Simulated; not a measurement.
MgCo:

```xyz
2
Lattice="0.0000 2.4280 2.4280 2.4280 0.0000 2.4280 2.4280 2.4280 0.0000" Properties=species:S:1:pos:R:3 pbc="T T T"
Mg    0.0000    0.0000    0.0000
Co    2.4280    2.4280    2.4280
```

The cell was built by a generator and needn't be a form met in nature.

```yaml
Program: an electronic-structure code
Task: single point
Functional: PBE
Potentials_or_basis: all-electron LAPW, scalar-relativistic
Cutoff: 277 eV (chosen from the basis error)
Basis_error_allowed: 0.001 eV/atom
k_mesh: 9 × 9 × 9
Occupations: fermi-dirac, width 0.05 eV
Spin: collinear spin, ferromagnetic start
Starting_moments: "[0.0, 2.0] μB"
```

On this cell: pressure 12.0 GPa; largest force zero by symmetry; net moment 1.07 μB per cell; site moments Mg -0.03; Co +1.17 μB; band gap on the k mesh none (metal or under the smearing width).

The same run follows on a disturbed copy (atoms moved at random, drawn with an rms of 0.05 Å):

```xyz
2
Lattice="0.0000 2.4280 2.4280 2.4280 0.0000 2.4280 2.4280 2.4280 0.0000" Properties=species:S:1:pos:R:3 pbc="T T T"
Mg    0.0234   -0.0425   -0.0114
Co    2.4682    2.4243    2.3977
```

Question: What changes?

Answer: The energy (extrapolated to zero smearing) moves by +4.3 meV/atom; pressure 12.0 GPa; largest force 0.371 eV/Å; net moment 1.07 μB per cell; site moments Mg -0.02; Co +1.17 μB; band gap on the k mesh none (metal or under the smearing width).

Forces on the atoms (eV/Å):
```
Mg   0.135  0.311 -0.151
Co  -0.135 -0.311  0.151
```

Stress tensor (GPa, compression positive):
```
11.96 -0.07  0.03
-0.07 12.20  0.08
 0.03  0.08 11.98
```

Of two timed runs behind this (PBE single point; inputs of 2 atoms), the shorter needed 9.3 s of wall time and the longer 1.9 min, on 2 threads of Arm Neoverse V1. Launch command: `dft run input.yaml --threads 2 --pin off --max-ram 6144MiB --backend cpu --events-out ev --progress --plain --runs-dir out`. The hosts were shared with other jobs. The program was a development build.
